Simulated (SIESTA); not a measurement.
BIr in SIESTA: the effect of target pressure

Crystal: BIr.

```
CELL_PARAMETERS angstrom
2.73593 0.00000 0.00000
0.00000 2.73593 0.00000
0.00000 0.00000 2.73593
ATOMIC_POSITIONS crystal
B 0.50000 0.50000 0.50000
Ir 0.00000 0.00000 0.00000
```

The cell was built by a generator and needn't be a form met in nature.

Alike in all runs:

| Property | Result |
| --- | --- |
| Program | SIESTA 5.4.2 |
| Task | relaxation of cell and atoms |
| Functional | PBE |
| Potentials or basis | PseudoDojo 0.4 standard (PBE files) |
| Basis | DZP (energy shift 0.003 Ry; two zetas on semicore shells) |
| Grid cutoff | 800 Ry |
| Energy shift | 0.003 Ry |
| k mesh | 7 × 7 × 7 |
| Occupations | fermi-dirac, width 0.05 eV |
| Spin | no spin polarisation |

Each run relaxes the cell or the atoms first.

```tsv
target pressure	target pressure	relaxed volume (Å³/atom)	gap on the mesh (eV)
0 GPa	-	10.37	0.19
2 GPa	2 GPa	10.32	0.19
5 GPa	5 GPa	10.23	0.18
10 GPa	10 GPa	10.09	0.17
20 GPa	20 GPa	9.84	0.15
30 GPa	30 GPa	?	?
```

Problem. What does the run with target pressure 30 GPa give?

Solution. Relaxed volume 9.62 Å³/atom; gap on the mesh 0.13 eV.

Worked out: In Murnaghan's law V^(-B') rises as a straight line in P. The other rows fit best with B' = 3.5, V0 = 10.37 Å³/atom and B0 = 344 GPa, which gives 9.61 Å³/atom at 30 GPa, against the run's 9.62. A straight line through the other rows of the gap on the mesh, of slope -0.00208 eV per GPa, extrapolates to 0.13 eV, against the run's 0.13.

Caveats: short orbitals over semicore shells can move pressures by several GPa; the valence orbitals were made in a potential fitted to the semicore shell under them, which widens gaps by tenths of an eV or more; spin-orbit coupling is left out, which moves the levels of the heavy elements; an odd mesh through Γ misses points on the zone boundary, where band edges often lie; the basis of atomic orbitals isn't converged, which shifts pressures, moduli and gaps.

Time and hardware: 6 timed runs behind this (PBE cell relaxation; inputs of 2 atoms) took 2.2 to 5.1 min of wall time each (median 3.6 min), on one thread of Intel Xeon Platinum 8488C (Sapphire Rapids). Launch command of the longest: `siesta < BIr.fdf > BIr.out 2>&1`. The hosts were shared with other jobs, which can slow a run.
